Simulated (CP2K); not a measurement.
**PM6 run of CH3F3Si (SiMeF3)**

What is the energy difference between two shapes of CH3F3Si (SiMeF3) at PM6? 

The results are computed with CP2K 2026.2.

6 further runs of the same task are left out: 3 that didn't finish, 3 set aside as unsound or not needed.

## 1. The structure to begin with

The species is CH3F3Si (8 atoms), meant as a singlet with charge 0. As SMILES, `C[Si](F)(F)F`. The coordinates come from a GFN2-xTB relaxation.

Bond lengths: Si1–C2 1.870 Å, Si1–F6 1.587 Å, Si1–F7 1.587 Å, Si1–F8 1.587 Å, C2–H3 1.086 Å, C2–H4 1.087 Å, C2–H5 1.087 Å. Some angles: C2–Si1–F6 114.4°, C2–Si1–F7 114.2°, C2–Si1–F8 114.4°, F6–Si1–F7 104.3°, F6–Si1–F8 104.0°, F7–Si1–F8 104.3°, Si1–C2–H3 111.3°, Si1–C2–H4 111.3°, Si1–C2–H5 111.3°, H3–C2–H4 107.6°.

## 2. Energy and gradient at PM6

The input, molecule.xyz:

```xyz
8

Si    -0.001490     0.002900    -0.837970
C      0.001870    -0.002810     1.032360
H     -1.008150     0.052670     1.428860
H      0.557480     0.842940     1.428490
H      0.458820    -0.908230     1.423800
F      1.442290    -0.020010    -1.496840
F     -0.707120     1.269360    -1.483570
F     -0.743700    -1.236820    -1.495130
```

The input, job.py:

```python
import numpy as np
from ase.io import read
from ase.calculators.cp2k import CP2K

atoms = read("molecule.xyz")
atoms.set_cell([12.5, 12.5, 12.9])
atoms.center()
template = """
&FORCE_EVAL
  METHOD QUICKSTEP
  &DFT
    ! Quickstep
    &QS
      METHOD PM6
      EPS_DEFAULT 1.0E-10
      &SE
        &COULOMB
          CUTOFF [angstrom] 50
          RC_RANGE [angstrom] 0
        &END COULOMB
        &EXCHANGE
          CUTOFF [angstrom] 50
          RC_RANGE [angstrom] 0
        &END EXCHANGE
      &END SE
    &END QS
    &POISSON
      PERIODIC NONE
      POISSON_SOLVER ANALYTIC
    &END POISSON
    ! SCF settings
    &SCF
      SCF_GUESS ATOMIC
      EPS_SCF 1.0E-06
      MAX_SCF 100
      &DIAGONALIZATION
        ALGORITHM STANDARD
      &END DIAGONALIZATION
      &MIXING
        METHOD DIRECT_P_MIXING
        ALPHA 0.4
      &END MIXING
    &END SCF
    &PRINT
      &MOMENTS
        PERIODIC F
        REFERENCE COM
        MAX_MOMENT 1
      &END MOMENTS
      &MO ON
        ENERGIES T
        OCCUPATION_NUMBERS T
        NDIGITS 6
        &EACH
          QS_SCF 0
        &END EACH
        ADD_LAST NUMERIC
      &END MO
      &HIRSHFELD OFF
      &END HIRSHFELD
    &END PRINT
  &END DFT
  ! structure
  &SUBSYS
  &END SUBSYS
&END FORCE_EVAL
"""
cp2k = CP2K(command="cp2k.psmp -s", label="qs", inp=template, basis_set=None, basis_set_file=None, potential_file=None, pseudo_potential=None, xc=None, cutoff=None, max_scf=None, charge=None, uks=False,
            force_eval_method=None, print_level="LOW", poisson_solver=None, stress_tensor=False)
atoms.calc = cp2k
e = atoms.get_potential_energy()
f = atoms.get_forces()
print(f"energy = {e:.6f} eV")
print("forces (eV/angstrom):")
for s, v in zip(atoms.get_chemical_symbols(), f):
    print(f"{s:2s} {v[0]:10.5f} {v[1]:10.5f} {v[2]:10.5f}")
```

Command:

```bash
$ OMP_NUM_THREADS=1 python job.py
```

Standard output:

```text
energy = -1655.990011 eV
forces (eV/angstrom):
Si   -0.00301   -0.00947   -0.17909
C     0.01030   -0.00785   -1.47941
H    -0.43391    0.02447    0.07299
H     0.23442    0.35945    0.07138
H     0.19045   -0.37494    0.06507
F    -0.42806    0.01207    0.48789
F     0.21201   -0.37823    0.47386
F     0.21781    0.37450    0.48731
```

qs.out (excerpt; [...] marks lines left out):

```text
CP2K| version string:                                       CP2K version 2026.2
[...]
 GLOBAL| Method name                                                        CP2K
[...]
 GLOBAL| Run type                                                   ENERGY_FORCE
[...]
 *** WARNING in qs_kind_types.F:2264 :: Information provided in the input ***
 *** file regarding BASIS for KIND <Si> will be ignored!                  ***
 *** WARNING in qs_kind_types.F:2264 :: Information provided in the input ***
 *** file regarding BASIS for KIND <C> will be ignored!                   ***
 *** WARNING in qs_kind_types.F:2264 :: Information provided in the input ***
 *** file regarding BASIS for KIND <H> will be ignored!                   ***
 *** WARNING in qs_kind_types.F:2264 :: Information provided in the input ***
 *** file regarding BASIS for KIND <F> will be ignored!                   ***
[...]
                             - Atoms:                                          8
[...]
                             - Spherical basis functions:                     28
[...]
 Number of electrons:                                                         32
[...]
     1 P_Mix/Diag. 0.40E+00    0.0     0.79438479       -55.3812370543 -5.54E+01
[...]
    17 DIIS/Diag.  0.29E-06    0.0     0.00000047       -60.8565157829 -9.48E-12
  *** SCF run converged in    17 steps ***
  Core-core repulsion energy [eV]:                           2209.30720840584854
  Core Hamiltonian energy [eV]:                             -2786.66208450569957
  Two-electron integral energy [eV]:                        -2157.27027008072628
  Electronic energy [eV]:                                   -3865.29721954606293
  Total energy [eV]:                                        -1655.99001114021394
  Atomic reference energy [eV]:                              1643.18971230520833
  Heat of formation [kcal/mol]:                              -295.18192693445735
[...]
 SE_DIPOLE| Moment [Debye]         -0.00545914       0.00310530      -2.57099410
 SE_DIPOLE| Derivative [a.u.]       0.00000000       0.00000000       0.00000000
 ENERGY| Total FORCE_EVAL ( QS ) energy [hartree]            -60.856515782869351
[...]
```

Run time: 1.2 s. Hardware: 1 thread of Intel Xeon 6975P-C (Granite Rapids), shared host; peak memory 0.19 GiB.

## 3. The distorted shape at the same level

The input, molecule.xyz:

```xyz
8

Si    -0.001324    -0.007769    -0.834634
C      0.012398     0.013418     0.990905
H     -0.986130     0.015697     1.397664
H      0.566370     0.878261     1.405997
H      0.464919    -0.901504     1.420493
F      1.441982    -0.018816    -1.486004
F     -0.722281     1.275964    -1.482972
F     -0.775836    -1.247123    -1.481293
```

The input, cp2k_ase.py:

```python
import numpy as np
from ase.io import read
from ase.calculators.cp2k import CP2K

atoms = read("molecule.xyz")
atoms.set_cell([12.4, 12.5, 12.9])
atoms.center()
template = """
&FORCE_EVAL
  METHOD Quickstep
  &DFT
    ! Quickstep
    &QS
      METHOD PM6
      EPS_DEFAULT 1.0E-10
      &SE
        &COULOMB
          CUTOFF [angstrom] 50
          RC_RANGE [angstrom] 0
        &END COULOMB
        &EXCHANGE
          CUTOFF [angstrom] 50
          RC_RANGE [angstrom] 0
        &END EXCHANGE
      &END SE
    &END QS
    ! no periodic images
    &POISSON
      PERIODIC NONE
      POISSON_SOLVER ANALYTIC
    &END POISSON
    &SCF
      SCF_GUESS ATOMIC
      EPS_SCF 1.0E-06
      MAX_SCF 100
      &DIAGONALIZATION
        ALGORITHM STANDARD
      &END DIAGONALIZATION
      &MIXING
        METHOD DIRECT_P_MIXING
        ALPHA 0.4
      &END MIXING
    &END SCF
    ! extra output
    &PRINT
      &MOMENTS
        PERIODIC F
        REFERENCE COM
        MAX_MOMENT 1
      &END MOMENTS
      &MO ON
        ENERGIES T
        OCCUPATION_NUMBERS T
        NDIGITS 6
        &EACH
          QS_SCF 0
        &END EACH
        ADD_LAST NUMERIC
      &END MO
      &HIRSHFELD OFF
      &END HIRSHFELD
    &END PRINT
  &END DFT
  &SUBSYS
  &END SUBSYS
&END FORCE_EVAL
"""
calc = CP2K(command="cp2k.psmp -s", label="mol", inp=template, basis_set=None, basis_set_file=None, potential_file=None, pseudo_potential=None, xc=None, cutoff=None, max_scf=None, charge=None, uks=False,
            force_eval_method=None, print_level="LOW", poisson_solver=None, stress_tensor=False)
atoms.calc = calc
e = atoms.get_potential_energy()
f = atoms.get_forces()
print(f"energy = {e:.6f} eV")
print("forces (eV/angstrom):")
for s, v in zip(atoms.get_chemical_symbols(), f):
    print(f"{s:2s} {v[0]:10.5f} {v[1]:10.5f} {v[2]:10.5f}")
```

Command:

```bash
$ OMP_NUM_THREADS=1 python cp2k_ase.py
```

Standard output:

```text
energy = -1655.999849 eV
forces (eV/angstrom):
Si   -0.40155    0.36162   -1.18407
C     0.55049   -0.23355   -0.26416
H    -0.73395    0.19298    0.16931
H    -0.04667   -0.02219   -0.13858
H     0.18408   -0.01182   -0.14443
F    -0.37178   -0.03702    0.39756
F     0.44043   -0.75502    0.61746
F     0.37895    0.50500    0.54691
```

mol.out (excerpt; [...] marks lines left out):

```text
CP2K| version string:                                       CP2K version 2026.2
[...]
 GLOBAL| Method name                                                        CP2K
[...]
 GLOBAL| Run type                                                   ENERGY_FORCE
[...]
 *** WARNING in qs_kind_types.F:2264 :: Information provided in the input ***
 *** file regarding BASIS for KIND <Si> will be ignored!                  ***
 *** WARNING in qs_kind_types.F:2264 :: Information provided in the input ***
 *** file regarding BASIS for KIND <C> will be ignored!                   ***
 *** WARNING in qs_kind_types.F:2264 :: Information provided in the input ***
 *** file regarding BASIS for KIND <H> will be ignored!                   ***
 *** WARNING in qs_kind_types.F:2264 :: Information provided in the input ***
 *** file regarding BASIS for KIND <F> will be ignored!                   ***
[...]
                             - Atoms:                                          8
[...]
                             - Spherical basis functions:                     28
[...]
 Number of electrons:                                                         32
[...]
     1 P_Mix/Diag. 0.40E+00    0.0     0.80008931       -55.4028082905 -5.54E+01
[...]
    17 DIIS/Diag.  0.26E-06    0.0     0.00000038       -60.8568773205 -6.62E-12
  *** SCF run converged in    17 steps ***
  Core-core repulsion energy [eV]:                           2208.25055052991320
  Core Hamiltonian energy [eV]:                             -2787.67863188440060
  Two-electron integral energy [eV]:                        -2153.14353545006588
  Electronic energy [eV]:                                   -3864.25039960943377
  Total energy [eV]:                                        -1655.99984907952012
  Atomic reference energy [eV]:                              1643.18971230520833
  Heat of formation [kcal/mol]:                              -295.40879522237049
[...]
 SE_DIPOLE| Moment [Debye]         -0.14727812       0.16583159      -2.82474108
 SE_DIPOLE| Derivative [a.u.]       0.00000000       0.00000000       0.00000000
 ENERGY| Total FORCE_EVAL ( QS ) energy [hartree]            -60.856877320502029
[...]
```

Wall time 1.2 s (1 thread of Intel Xeon 6975P-C (Granite Rapids), shared host); peak memory 0.19 GiB.

## 4. Results

Level: PM6.

| quantity | value |
| --- | --- |
| first shape: total energy | -60.85652 Eh |
| first shape: dipole moment | 2.57 D |
| first shape: HOMO energy | -11.74 eV |
| first shape: heat of formation | -295.2 kcal/mol |
| distorted shape: total energy | -60.85688 Eh |
| distorted shape: dipole moment | 2.83 D |
| distorted shape: HOMO energy | -11.90 eV |
| distorted shape: heat of formation | -295.4 kcal/mol |
| energy change with the atoms displaced | -0.010 eV |

With the atoms displaced the energy falls by 0.01 eV (0.9 kJ/mol). The first shape isn't relaxed at this level, so the change isn't measured from a minimum.
